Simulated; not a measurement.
# BePt: one candidate structure

Where does BePt go from the start given, zinc blende type (F-43m, No. 216)?

Computed with an electronic-structure code (DFT PBE, scalar-relativistic, plane waves, PAW, unless a step's input says otherwise).

**1. The structure to begin with**

Symmetry: F-43m, No. 216, cubic system. Conventional cell: a = 4.670 Å, b = 4.670 Å, c = 4.670 Å, α = 90.00°, β = 90.00°, γ = 90.00°. Be (site symmetry -43m) is surrounded by 4 Pt at 2.02 Å. Around Pt (site symmetry -43m) lie 4 Be at 2.02 Å.

Structure file:

```xyz
2
Lattice="0.0000 2.3349 2.3349 2.3349 0.0000 2.3349 2.3349 2.3349 0.0000" Properties=species:S:1:pos:R:3 pbc="T T T"
Be    0.0000    0.0000    0.0000
Pt    3.5024    3.5024    3.5024
```

**2. A first look at the start**

input.yaml reads:

```yaml
crystal:
  lattice:
    - [0.0, 2.3349038934, 2.3349038934]
    - [2.3349038934, 0.0, 2.3349038934]
    - [2.3349038934, 2.3349038934, 0.0]
  atoms:
    - { symbol: Be, position: [0.0, 0.0, 0.0] }
    - { symbol: Pt, position: [0.75, 0.75, 0.75] }
basis:
  ecutwfc: 420
kpoints:
  mp_grid: { grid: [6, 6, 6] }
hamiltonian:
  xc: pbe
scf:
  occupations: { method: gaussian, width: 0.1 }
  lower_state_search: "off"
output:
  forces: true
  stress: true
  eigenvalues: true
```

Started as:

```
$ dft run input.yaml --threads 1 --pin off --max-ram 2560MiB --backend cpu --events-out ev --progress --plain --runs-dir out
```

The program printed, shortened:

```text
[...]
SCF converged after 7 iterations
Free energy (F): -12615.061214 eV
[...]
E sigma→0 (E₀):  -12615.059635 eV
Entropy (-TS):   -0.003157 eV (-1.578 meV/atom)
Fermi energy:    15.322930 eV
[...]
--- Forces (eV/Å), atoms counted from 1 ---
  atom   1  Be    -0.00000000    -0.00000000    -0.00000000
  atom   2  Pt     0.00000000    -0.00000000    -0.00000000
[...]
--- Stress (GPa, compression-positive) ---
       36.164244      -0.000000       0.000000
       -0.000000      36.164244      -0.000000
        0.000000      -0.000000      36.164244
  P = ⅓ Tr σ = 36.1642 GPa (361.642 kbar)
--- Band table (eV; the first three rows and the last of 16) ---
  k-point 0: bands = ["-82.7703", "-37.0601", "-37.0601", "-37.0601", "6.2928", "10.5868", "10.5868", "10.5868", "12.8123", "12.8123", "26.8056", "26.8056", "26.8056", "28.0449"]
[...]
```

It took 0.63 s on 1 thread of Arm Neoverse V2, shared host; peak memory 0.26 GiB.

The probe gives pressure 36.2 GPa, largest force 0.00 eV/Å, gap on this mesh none (metal). With stress or forces this large, a rough relaxation on a coarse mesh goes ahead of the careful one.

**3. A loose first relaxation**

input.yaml, as its differences from that of step 2:

```diff
@@ -21 +21,6 @@
   eigenvalues: true
+relax:
+  adjacent_minimum: "off"
+  f_tol: 0.04
+  max_steps: 70
+  cell: { stress_tol: 0.4 }
```

Started as:

```
$ dft run input.yaml --threads 1 --pin off --max-ram 2560MiB --backend cpu --events-out ev --progress --plain --runs-dir out
```

The program printed:

```text
Warning: RAYON_NUM_THREADS=1 ignored (pool sized by the plan → 1); use --threads N
Engine: dft, aarch64-unknown-linux-gnu
Pseudopotentials: kind: paw
Pseudopotential: Be, paw, valence charge 2, recommended cutoff 420 eV (normal), Be.paw
Pseudopotential: Pt, paw, valence charge 18, recommended cutoff 420 eV (normal), Pt.paw
Functional definition: PBE
  parameter kappa = 0.804
  parameter beta = 0.06672455060314922
  exchange = pbe_x(kappa = kappa, mu = beta*pi^2/3)
  correlation = pbe_c(beta = beta)
Crystal: 2 atoms, lattice volume = 25.459 Å³
Basis set: ecut = 420 eV, 531 PW (Γ), exchange–correlation on 48×48×48 points (8 copies of the dense FFT grid, shifted against one another)
Bands: 14, of which v1, the nominal top of the filled ones, is band 10 counted from 1 (9 counted from 0)
Symmetry: 24 space group operations
Space group: F-43m (ITA 216), of the structure as read, at distance tolerance 2.9e-5 Å
k-points: 16 of 216 (time reversal used)
Non-local potential: Be, projectors of the file, l = 0: 2, l = 1: 2, l = 2: 1
Non-local potential: Pt, projectors of the file, l = 0: 3, l = 1: 2, l = 2: 2, l = 3: 1
PAW form: soft (Blöchl's): semilocal exchange-correlation on the pseudo side does not see the compensation charge
PAW one-centre angular grid: Be, 110 points (default); XC on 64 Gauss nodes
PAW one-centre angular grid: Pt, 590 points (default); XC on 64 Gauss nodes
Initial density: superposition of atomic densities (neutral atoms: chi_scale 0, normalization atom), corrected by the library's trained network
Initial wavefunctions: pseudopotential atomic-orbital guess
Functional: x = pbe(κ = 0.804, μ = 0.2195149727645171), c = pbe(β = 0.06672455060314922)
SCF iter   1: F=—  HF=-12615.063353 eV  |F-HF|=—  |Δ(HF+E_count)|=         —  Δρ=6.16e-3  dr2=1.23e-2  ethr=1.77e-3  ⟨swp⟩=5.4  Hψ=1232  notcnv=0
preconditioner: auto → none  [insulator: Δε(μ)=0.503 eV  Ē_g=10.789 eV  σ=0.100 eV  W_gap=0.69  n_scr=8 (ndim 8)  ℏωp=25.5 eV  f_vac=0.000  D(μ)=0.63/eV (n_scr^D=0)  ε∞_Penn≈6.6]
SCF iter   2: F=—  HF=-12615.062327 eV  |F-HF|=—  |Δ(HF+E_count)|=   1.03e-3  Δρ=4.11e-3  dr2=4.13e-3  ethr=6.17e-5  ⟨swp⟩=2.6  Hψ=443  notcnv=0
SCF iter   3: F=—  HF=-12615.061230 eV  |F-HF|=—  |Δ(HF+E_count)|=   1.10e-3  Δρ=1.27e-3  dr2=2.53e-4  ethr=2.06e-5  ⟨swp⟩=2.0  Hψ=309  notcnv=0
SCF iter   4: F=—  HF=-12615.061185 eV  |F-HF|=—  |Δ(HF+E_count)|=   4.53e-5  Δρ=2.13e-4  dr2=1.01e-5  ethr=1.26e-6  ⟨swp⟩=2.6  Hψ=299  notcnv=0
SCF iter   5: F=—  HF=-12615.061215 eV  |F-HF|=—  |Δ(HF+E_count)|=   3.02e-5  Δρ=1.05e-4  dr2=3.70e-6  ethr=5.05e-8  ⟨swp⟩=2.0  Hψ=321  notcnv=0
SCF iter   6: F=—  HF=-12615.061214 eV  |F-HF|=—  |Δ(HF+E_count)|=   1.04e-6  Δρ=3.66e-5  dr2=4.40e-7  ethr=1.85e-8  ⟨swp⟩=1.4  Hψ=255  notcnv=0
SCF iter   7: F=-12615.061214 eV  HF=-12615.061214 eV  |F-HF|=4.68e-9  |Δ(HF+E_count)|=   1.27e-7  Δρ=4.20e-6  dr2=6.14e-9  ethr=5.00e-10  ⟨swp⟩=4.0  Hψ=707  notcnv=0
SCF 1 converged in 7 iterations: F = -12615.061214 eV  dr2 = 6.14e-9
relax step   1: F+E_penalty+E_count = -12615.06121376 eV  Δ(F+E_penalty+E_count) = +0.000e0 eV  max|allowed force component| = 3.331e-16 eV/Å  Δτ_max = 0.0000 Å  P = +36.164 GPa  Ω = 25.459 Å³  (7 SCF iters, dr2 threshold 1.00e-7 eV, accepted)
Crystal: 2 atoms, lattice volume = 29.453 Å³
Basis set: ecut = 420 eV, 561 PW (Γ), exchange–correlation on 48×48×48 points (8 copies of the dense FFT grid, shifted against one another)
Initial density: handed on by an earlier stage of this run
Initial wavefunctions: those handed on with the density
iter 1 solved again at ethr=7.64e-4 eV; its pass at ethr=3.10e-3 eV (dr2=1.53e-1 eV) is discarded
SCF iter   1: F=—  HF=-12615.633542 eV  |F-HF|=—  |Δ(HF+E_count)|=         —  Δρ=1.92e-2  dr2=1.53e-1  ethr=7.64e-4  ⟨swp⟩=1.0  Hψ=1604  notcnv=0
preconditioner: auto → none  [insulator: Δε(μ)=0.618 eV  Ē_g=9.766 eV  σ=0.100 eV  W_gap=0.69  n_scr=8 (ndim 8)  ℏωp=23.7 eV  f_vac=0.000  D(μ)=0.63/eV (n_scr^D=0)  ε∞_Penn≈6.9]
SCF iter   2: F=—  HF=-12615.601979 eV  |F-HF|=—  |Δ(HF+E_count)|=   3.16e-2  Δρ=1.30e-2  dr2=5.46e-2  ethr=7.64e-4  ⟨swp⟩=2.0  Hψ=384  notcnv=0
SCF iter   3: F=—  HF=-12615.588876 eV  |F-HF|=—  |Δ(HF+E_count)|=   1.31e-2  Δρ=3.53e-3  dr2=2.93e-3  ethr=2.73e-4  ⟨swp⟩=2.4  Hψ=416  notcnv=0
SCF iter   4: F=—  HF=-12615.588094 eV  |F-HF|=—  |Δ(HF+E_count)|=   7.81e-4  Δρ=4.40e-4  dr2=2.64e-5  ethr=1.47e-5  ⟨swp⟩=2.1  Hψ=322  notcnv=0
SCF iter   5: F=—  HF=-12615.588153 eV  |F-HF|=—  |Δ(HF+E_count)|=   5.83e-5  Δρ=4.15e-5  dr2=3.74e-7  ethr=1.32e-7  ⟨swp⟩=2.5  Hψ=362  notcnv=0
SCF iter   6: F=-12615.588153 eV  HF=-12615.588153 eV  |F-HF|=3.85e-9  |Δ(HF+E_count)|=   1.28e-8  Δρ=6.69e-6  dr2=4.90e-9  ethr=1.00e-9  ⟨swp⟩=5.2  Hψ=1000  notcnv=0
SCF 2 converged in 6 iterations: F = -12615.588153 eV  dr2 = 4.90e-9
relax step   2: F+E_penalty+E_count = -12615.58815255 eV  Δ(F+E_penalty+E_count) = -5.269e-1 eV  max|allowed force component| = 2.139e-16 eV/Å  Δτ_max = 0.0000 Å  P = +9.300 GPa  Ω = 29.453 Å³  energy of the carried Pulay correction = -1.322e-3 eV  (6 SCF iters, dr2 threshold 2.00e-7 eV, accepted)
Crystal: 2 atoms, lattice volume = 31.142 Å³
Basis set: ecut = 420 eV, 609 PW (Γ), exchange–correlation on 48×48×48 points (8 copies of the dense FFT grid, shifted against one another)
iter 1 solved again at ethr=1.20e-4 eV; its pass at ethr=3.10e-3 eV (dr2=2.40e-2 eV) is discarded
SCF iter   1: F=—  HF=-12615.654382 eV  |F-HF|=—  |Δ(HF+E_count)|=         —  Δρ=7.32e-3  dr2=2.46e-2  ethr=1.20e-4  ⟨swp⟩=1.0  Hψ=1410  notcnv=0
preconditioner: auto → none  [insulator: Δε(μ)=0.617 eV  Ē_g=9.300 eV  σ=0.100 eV  W_gap=0.75  n_scr=14 (ndim 8)  ℏωp=23.1 eV  f_vac=0.000  D(μ)=0.71/eV (n_scr^D=0)  ε∞_Penn≈7.1]
SCF iter   2: F=—  HF=-12615.647940 eV  |F-HF|=—  |Δ(HF+E_count)|=   6.44e-3  Δρ=2.20e-3  dr2=1.47e-3  ethr=1.20e-4  ⟨swp⟩=2.0  Hψ=303  notcnv=0
SCF iter   3: F=—  HF=-12615.647511 eV  |F-HF|=—  |Δ(HF+E_count)|=   4.29e-4  Δρ=4.51e-4  dr2=4.09e-5  ethr=7.34e-6  ⟨swp⟩=2.3  Hψ=291  notcnv=0
SCF iter   4: F=—  HF=-12615.647544 eV  |F-HF|=—  |Δ(HF+E_count)|=   3.28e-5  Δρ=8.83e-5  dr2=1.05e-6  ethr=2.04e-7  ⟨swp⟩=2.3  Hψ=316  notcnv=0
iter 5 did not close the SCF: its close was put off for the readings that it lacked (scf_convergence_deferred on its scf_iter line)
SCF iter   5: F=-12615.647545 eV  HF=-12615.647545 eV  |F-HF|=4.05e-9  |Δ(HF+E_count)|=   6.16e-7  Δρ=6.15e-6  dr2=4.24e-9  ethr=5.27e-9  ⟨swp⟩=2.9  Hψ=379  notcnv=0
SCF iter   6: F=-12615.647545 eV  HF=-12615.647545 eV  |F-HF|=5.46e-12  |Δ(HF+E_count)|=   5.10e-9  Δρ=4.94e-7  dr2=3.70e-11  ethr=2.12e-11  ⟨swp⟩=1.8  Hψ=716  notcnv=0
SCF 3 converged in 6 iterations: F = -12615.647545 eV  dr2 = 3.70e-11
relax step   3: F+E_penalty+E_count = -12615.64754467 eV  Δ(F+E_penalty+E_count) = -5.939e-2 eV  max|allowed force component| = 2.194e-16 eV/Å  Δτ_max = 0.0000 Å  P = +2.385 GPa  Ω = 31.142 Å³  energy of the carried Pulay correction = -1.826e-3 eV  (6 SCF iters, dr2 threshold 2.00e-7 eV, accepted)
Crystal: 2 atoms, lattice volume = 31.770 Å³
iter 1 solved again at ethr=1.54e-5 eV; its pass at ethr=3.10e-3 eV (dr2=3.08e-3 eV) is discarded
SCF iter   1: F=—  HF=-12615.653365 eV  |F-HF|=—  |Δ(HF+E_count)|=         —  Δρ=2.66e-3  dr2=3.36e-3  ethr=1.54e-5  ⟨swp⟩=1.1  Hψ=1401  notcnv=0
preconditioner: auto → none  [insulator: Δε(μ)=0.597 eV  Ē_g=9.132 eV  σ=0.100 eV  W_gap=0.78  n_scr=14 (ndim 8)  ℏωp=22.8 eV  f_vac=0.000  D(μ)=0.72/eV (n_scr^D=0)  ε∞_Penn≈7.2]
SCF iter   2: F=—  HF=-12615.652513 eV  |F-HF|=—  |Δ(HF+E_count)|=   8.52e-4  Δρ=7.94e-4  dr2=1.99e-4  ethr=1.54e-5  ⟨swp⟩=2.1  Hψ=306  notcnv=0
SCF iter   3: F=—  HF=-12615.652485 eV  |F-HF|=—  |Δ(HF+E_count)|=   2.73e-5  Δρ=1.66e-4  dr2=6.21e-6  ethr=9.94e-7  ⟨swp⟩=2.2  Hψ=271  notcnv=0
iter 4 did not close the SCF: its close was put off for the readings that it lacked (scf_convergence_deferred on its scf_iter line)
SCF iter   4: F=-12615.652485 eV  HF=-12615.652485 eV  |F-HF|=5.42e-8  |Δ(HF+E_count)|=   3.74e-7  Δρ=2.99e-5  dr2=1.28e-7  ethr=3.10e-8  ⟨swp⟩=2.4  Hψ=323  notcnv=0
iter 5 did not close the SCF: its close was put off for the readings that it lacked (scf_convergence_deferred on its scf_iter line)
SCF iter   5: F=-12615.652485 eV  HF=-12615.652485 eV  |F-HF|=2.91e-10  |Δ(HF+E_count)|=   7.43e-8  Δρ=2.33e-6  dr2=9.29e-10  ethr=6.41e-10  ⟨swp⟩=2.8  Hψ=357  notcnv=0
SCF iter   6: F=-12615.652485 eV  HF=-12615.652485 eV  |F-HF|=1.46e-11  |Δ(HF+E_count)|=  4.31e-10  Δρ=3.24e-7  dr2=2.02e-11  ethr=4.65e-12  ⟨swp⟩=1.0  Hψ=665  notcnv=0
SCF 4 converged in 6 iterations: F = -12615.652485 eV  dr2 = 2.02e-11
relax step   4: F+E_penalty+E_count = -12615.65248516 eV  Δ(F+E_penalty+E_count) = -4.940e-3 eV  max|allowed force component| = 1.573e-16 eV/Å  Δτ_max = 0.0000 Å  P = +0.264 GPa  Ω = 31.770 Å³  energy of the carried Pulay correction = -2.005e-3 eV  (6 SCF iters, dr2 threshold 2.00e-7 eV, accepted)
Initial wavefunctions: pseudopotential atomic-orbital guess (no wavefunctions were taken with the density)
iter 1 solved again at ethr=5.78e-7 eV; its pass at ethr=3.10e-3 eV (dr2=1.16e-4 eV) is discarded
SCF iter   1: F=—  HF=-12615.655682 eV  |F-HF|=—  |Δ(HF+E_count)|=         —  Δρ=7.11e-4  dr2=7.82e-6  ethr=5.78e-7  ⟨swp⟩=2.7  Hψ=1767  notcnv=0
preconditioner: auto → none  [insulator: Δε(μ)=0.599 eV  Ē_g=9.112 eV  σ=0.100 eV  W_gap=0.78  n_scr=14 (ndim 8)  ℏωp=22.8 eV  f_vac=0.000  D(μ)=0.72/eV (n_scr^D=0)  ε∞_Penn≈7.3]
SCF iter   2: F=—  HF=-12615.656272 eV  |F-HF|=—  |Δ(HF+E_count)|=   5.90e-4  Δρ=3.54e-4  dr2=1.84e-6  ethr=3.91e-8  ⟨swp⟩=2.6  Hψ=314  notcnv=0
SCF iter   3: F=—  HF=-12615.656450 eV  |F-HF|=—  |Δ(HF+E_count)|=   1.78e-4  Δρ=2.88e-5  dr2=6.81e-8  ethr=9.19e-9  ⟨swp⟩=2.0  Hψ=317  notcnv=0
iter 4 did not close the SCF: its close was put off for the readings that it lacked (scf_convergence_deferred on its scf_iter line)
SCF iter   4: F=-12615.656451 eV  HF=-12615.656451 eV  |F-HF|=1.22e-9  |Δ(HF+E_count)|=   9.08e-7  Δρ=3.10e-6  dr2=1.13e-9  ethr=3.40e-10  ⟨swp⟩=2.1  Hψ=313  notcnv=0
iter 5 did not close the SCF: its close was put off for the readings that it lacked (scf_convergence_deferred on its scf_iter line)
SCF iter   5: F=-12615.656451 eV  HF=-12615.656451 eV  |F-HF|=9.09e-12  |Δ(HF+E_count)|=   1.26e-9  Δρ=8.06e-7  dr2=1.45e-10  ethr=5.63e-12  ⟨swp⟩=2.4  Hψ=369  notcnv=0
SCF iter   6: F=-12615.656451 eV  HF=-12615.656451 eV  |F-HF|=1.82e-12  |Δ(HF+E_count)|=  5.46e-11  Δρ=4.23e-8  dr2=4.00e-13  ethr=1.00e-12  ⟨swp⟩=2.0  Hψ=680  notcnv=0
SCF 5 converged in 6 iterations: F = -12615.656451 eV  dr2 = 4.00e-13
relax step   5: F+E_penalty+E_count = -12615.65645067 eV  Δ(F+E_penalty+E_count) = -3.966e-3 eV  max|allowed force component| = 1.665e-16 eV/Å  Δτ_max = 0.0000 Å  P = +0.495 GPa  Ω = 31.770 Å³  stress off target by 4.95e-1 GPa  SCF on the basis re-selected at this cell (its energy is not comparable with the rows above)  (6 SCF iters)
basis re-selected at this cell: Δ(F+E_penalty+E_count) = -3.966e-3 eV, ΔP = +0.231 GPa vs the last step (what re-selecting the basis moved, of the pressure what is left beyond the Pulay correction that the steps carried, after the strain that the cell walked since its last selection, with what the two solves' SCF thresholds leave and, on support functions, any second-order correction that the steps lacked; it is no measure of the basis error at this ecutwfc). This SCF's stress stands 4.95e-1 GPa from its target on what of the cell is left free (relax.cell.stress_tol is 4.00e-1 GPa) and its largest allowed force component is 1.67e-16 eV/Å (relax.f_tol is 4.00e-2 eV/Å): not within both, so this SCF does not close the relaxation
Crystal: 2 atoms, lattice volume = 31.924 Å³
iter 1 solved again at ethr=8.41e-7 eV; its pass at ethr=3.10e-3 eV (dr2=1.68e-4 eV) is discarded
SCF iter   1: F=—  HF=-12615.656682 eV  |F-HF|=—  |Δ(HF+E_count)|=         —  Δρ=6.43e-4  dr2=2.01e-4  ethr=8.41e-7  ⟨swp⟩=2.4  Hψ=1346  notcnv=0
preconditioner: auto → none  [insulator: Δε(μ)=0.592 eV  Ē_g=9.084 eV  σ=0.100 eV  W_gap=0.78  n_scr=14 (ndim 8)  ℏωp=22.8 eV  f_vac=0.000  D(μ)=0.72/eV (n_scr^D=0)  ε∞_Penn≈7.3]
SCF iter   2: F=—  HF=-12615.656632 eV  |F-HF|=—  |Δ(HF+E_count)|=   5.00e-5  Δρ=1.86e-4  dr2=1.10e-5  ethr=8.41e-7  ⟨swp⟩=2.6  Hψ=320  notcnv=0
SCF iter   3: F=—  HF=-12615.656659 eV  |F-HF|=—  |Δ(HF+E_count)|=   2.67e-5  Δρ=4.22e-5  dr2=4.57e-7  ethr=5.52e-8  ⟨swp⟩=2.0  Hψ=255  notcnv=0
iter 4 did not close the SCF: its close was put off for the readings that it lacked (scf_convergence_deferred on its scf_iter line)
SCF iter   4: F=-12615.656659 eV  HF=-12615.656659 eV  |F-HF|=3.34e-9  |Δ(HF+E_count)|=   4.69e-8  Δρ=7.84e-6  dr2=8.69e-9  ethr=2.28e-9  ⟨swp⟩=2.5  Hψ=320  notcnv=0
iter 5 did not close the SCF: its close was put off for the readings that it lacked (scf_convergence_deferred on its scf_iter line)
SCF iter   5: F=-12615.656659 eV  HF=-12615.656659 eV  |F-HF|=5.46e-12  |Δ(HF+E_count)|=   4.75e-9  Δρ=6.25e-7  dr2=6.23e-11  ethr=4.34e-11  ⟨swp⟩=2.8  Hψ=373  notcnv=0
SCF iter   6: F=-12615.656659 eV  HF=-12615.656659 eV  |F-HF|=0.00e0  |Δ(HF+E_count)|=  1.82e-11  Δρ=9.81e-8  dr2=1.63e-12  ethr=1.00e-12  ⟨swp⟩=1.0  Hψ=628  notcnv=0
SCF 6 converged in 6 iterations: F = -12615.656659 eV  dr2 = 1.63e-12
relax step   6: F+E_penalty+E_count = -12615.65665876 eV  Δ(F+E_penalty+E_count) = -2.081e-4 eV  max|allowed force component| = 1.336e-16 eV/Å  Δτ_max = 0.0000 Å  P = +0.030 GPa  Ω = 31.924 Å³  energy of the carried Pulay correction = -4.285e-5 eV  (6 SCF iters, dr2 threshold 2.00e-7 eV, accepted)
iter 1 solved again at ethr=5.11e-7 eV; its pass at ethr=3.10e-3 eV (dr2=1.02e-4 eV) is discarded
SCF iter   1: F=—  HF=-12615.656656 eV  |F-HF|=—  |Δ(HF+E_count)|=         —  Δρ=6.74e-5  dr2=3.62e-8  ethr=5.11e-7  ⟨swp⟩=2.8  Hψ=1773  notcnv=0
eigensolver tolerance schedule: the retry pair's looser diagonalisation over-reported the residual by 2821.27 of it (diagonalisation noise at 0.87 of the residual, at the tolerance the schedule requests for it); recorded, not acted on — ethr = c·dr2/N_el stays at c = 1.0e-1
preconditioner: auto → none  [insulator: Δε(μ)=0.594 eV  Ē_g=9.079 eV  σ=0.100 eV  W_gap=0.78  n_scr=14 (ndim 8)  ℏωp=22.8 eV  f_vac=0.000  D(μ)=0.72/eV (n_scr^D=0)  ε∞_Penn≈7.3]
SCF iter   2: F=—  HF=-12615.656692 eV  |F-HF|=—  |Δ(HF+E_count)|=   3.54e-5  Δρ=3.37e-5  dr2=1.00e-8  ethr=1.81e-10  ⟨swp⟩=2.3  Hψ=389  notcnv=0
iter 3 did not close the SCF: its close was put off for the readings that it lacked (scf_convergence_deferred on its scf_iter line)
SCF iter   3: F=-12615.656695 eV  HF=-12615.656695 eV  |F-HF|=1.42e-7  |Δ(HF+E_count)|=   3.29e-6  Δρ=6.99e-6  dr2=1.16e-9  ethr=5.01e-11  ⟨swp⟩=1.9  Hψ=305  notcnv=0
iter 4 did not close the SCF: its close was put off for the readings that it lacked (scf_convergence_deferred on its scf_iter line)
SCF iter   4: F=-12615.656695 eV  HF=-12615.656695 eV  |F-HF|=6.37e-11  |Δ(HF+E_count)|=   1.43e-7  Δρ=5.36e-7  dr2=1.27e-10  ethr=5.81e-12  ⟨swp⟩=2.0  Hψ=320  notcnv=0
iter 5 did not close the SCF: its close was put off for the readings that it lacked (scf_convergence_deferred on its scf_iter line)
SCF iter   5: F=-12615.656695 eV  HF=-12615.656695 eV  |F-HF|=1.82e-12  |Δ(HF+E_count)|=  1.46e-11  Δρ=2.32e-7  dr2=2.00e-11  ethr=1.00e-12  ⟨swp⟩=1.0  Hψ=224  notcnv=0
SCF iter   6: F=-12615.656695 eV  HF=-12615.656695 eV  |F-HF|=1.82e-12  |Δ(HF+E_count)|=  1.46e-11  Δρ=3.10e-8  dr2=4.06e-13  ethr=1.00e-12  ⟨swp⟩=2.0  Hψ=609  notcnv=0
SCF 7 converged in 6 iterations: F = -12615.656695 eV  dr2 = 4.06e-13
relax step   7: F+E_penalty+E_count = -12615.65669502 eV  Δ(F+E_penalty+E_count) = -3.625e-5 eV  max|allowed force component| = 1.758e-16 eV/Å  Δτ_max = 0.0000 Å  P = +0.028 GPa  Ω = 31.924 Å³  stress off target by 2.81e-2 GPa  SCF on the basis re-selected at this cell (its energy is not comparable with the rows above)  (6 SCF iters)
basis re-selected at this cell: Δ(F+E_penalty+E_count) = -3.625e-5 eV, ΔP = -0.002 GPa vs the last step (what re-selecting the basis moved, of the pressure what is left beyond the Pulay correction that the steps carried, after the strain that the cell walked since its last selection, with what the two solves' SCF thresholds leave and, on support functions, any second-order correction that the steps lacked; it is no measure of the basis error at this ecutwfc). This SCF's stress stands 2.81e-2 GPa from its target on what of the cell is left free (relax.cell.stress_tol is 4.00e-1 GPa) and its largest allowed force component is 1.76e-16 eV/Å (relax.f_tol is 4.00e-2 eV/Å): within both
SCF converged after 6 iterations
Free energy (F): -12615.656695 eV
Harris-Foulkes:  -12615.656695 eV  (|F-HF|=1.82e-12)
Internal energy: -12615.653106 eV  (E = F + TS)
E sigma→0 (E₀):  -12615.654900 eV
Entropy (-TS):   -0.003589 eV (-1.795 meV/atom)
Fermi energy:    10.913166 eV
--- Per-component energies (eV) ---
  E_band       = -318.585923
  E_kinetic    = 659.780599
  E_local      = -2337.198469  (includes V_loc(G=0)·N_el)
  E_nonlocal   = 206.165559
  E_hartree    = 884.078616
  E_xc         = -280.724530
  E_vxc        = -322.337455  (∫ρ·V_xc dr)
  E_paw        = -9515.072407  (= ΣΔE_a)
  E_vpaw       = -293.153546  (= ΣTr[D̂ρ^β])
  E_aug_tail   = 0.000180  (compensation charges beyond the density's cutoff)
  E_ewald      = -2232.682654
  E_smearing   = -0.003589  (= −TS)
  E_closure    = 0.000000  (closes the sum)
  Σ components = -12615.656695   (vs F -12615.656695, Δ=0.00e0)
--- Forces (eV/Å), atoms counted from 1 ---
  atom   1  Be    -0.00000000    -0.00000000    -0.00000000
  atom   2  Pt    -0.00000000    -0.00000000    -0.00000000
  max |Σ_I F_I| component: 3.89e-16 eV/Å
--- Stress (GPa, compression-positive) ---
        0.028110       0.000000       0.000000
        0.000000       0.028110      -0.000000
        0.000000      -0.000000       0.028110
  P = ⅓ Tr σ = 0.0281 GPa (0.281 kbar)
--- Band table (eV; the first three rows and the last of 16) ---
  k-point 0: bands = ["-86.4381", "-40.6926", "-40.6926", "-40.6926", "3.6045", "7.5514", "7.5514", "7.5514", "9.2011", "9.2011", "21.2985", "21.2985", "21.2985", "22.7018"]
  k-point 1: bands = ["-86.4380", "-40.6984", "-40.6937", "-40.6937", "4.1117", "7.5224", "7.7085", "7.7085", "9.1629", "9.1629", "18.1508", "20.3859", "20.3859", "22.6152"]
  k-point 2: bands = ["-86.4377", "-40.7101", "-40.6958", "-40.6958", "5.3258", "7.7833", "7.8752", "7.8752", "9.3419", "9.3419", "13.7346", "18.8178", "18.8178", "21.9133"]
  k-point 15: bands = ["-86.4374", "-40.7116", "-40.7058", "-40.7029", "7.0603", "7.1119", "8.5051", "8.9299", "9.5062", "10.8575", "11.9778", "13.9855", "14.8111", "23.1247"]
--- Relaxed structure (5 steps of the walk, 5 accepted, 2 SCFs on fresh bases) ---
  F+E_penalty+E_count = -12615.65669502 eV   max|allowed force component| = 1.758e-16 eV/Å   (the final SCF, on the basis selected at the relaxed cell)
  cell:  # Å, volume = 31.9236 Å³
    - [4.999916227441956e-33, 2.517835898633392, 2.517835898633392]
    - [2.517835898633392, 4.64319730670962e-33, 2.517835898633392]
    - [2.517835898633392, 2.517835898633392, 3.5094770216105415e-33]
  atoms:
    - { symbol: Be, position: [2.182398024573254e-34, -5.687982253021631e-34, -4.210137921420845e-34] }
    - { symbol: Pt, position: [0.7499999999999999, 0.7499999999999999, 0.7499999999999999] }
```

Wall time 4.6 s (1 thread of Arm Neoverse V2, shared host); peak memory 0.28 GiB.

Relaxation path:

| step | energy from step 1 (eV/cell) | largest force component (eV/Å) | pressure (GPa) | volume (Å³) |
| --- | --- | --- | --- | --- |
| 1 | 0.0000 | 0.0000 | 36.16 | 25.46 |
| 2 | -0.5269 | 0.0000 | 9.30 | 29.45 |
| 3 | -0.5863 | 0.0000 | 2.38 | 31.14 |
| 4 | -0.5913 | 0.0000 | 0.26 | 31.77 |
| 5 | -0.5952 | 0.0000 | 0.50 | 31.77 |
| 6 | -0.5954 | 0.0000 | 0.03 | 31.92 |
| 7 | -0.5955 | 0.0000 | 0.03 | 31.92 |

Step 1 is the start. Steps 5, 7 each repeat the geometry before them on a plane-wave basis chosen anew, so the energy can jump there without any move.

Lengths and angles in the start's conventional setting:

|  | before | after | change |
| --- | --- | --- | --- |
| a (Å) | 4.670 | 5.036 | +7.8 % |
| b (Å) | 4.670 | 5.036 | +7.8 % |
| c (Å) | 4.670 | 5.036 | +7.8 % |
| volume (Å³/atom) | 12.73 | 15.96 | +25.4 % |
| shortest distance (Å) | 2.022 | 2.181 | +7.8 % |
| space group (0.01 Å) | F-43m | F-43m | same |

The run keeps the 24 symmetry operations of the start, so it could not have lowered the symmetry.

(Part 1 of 3 ends here.)
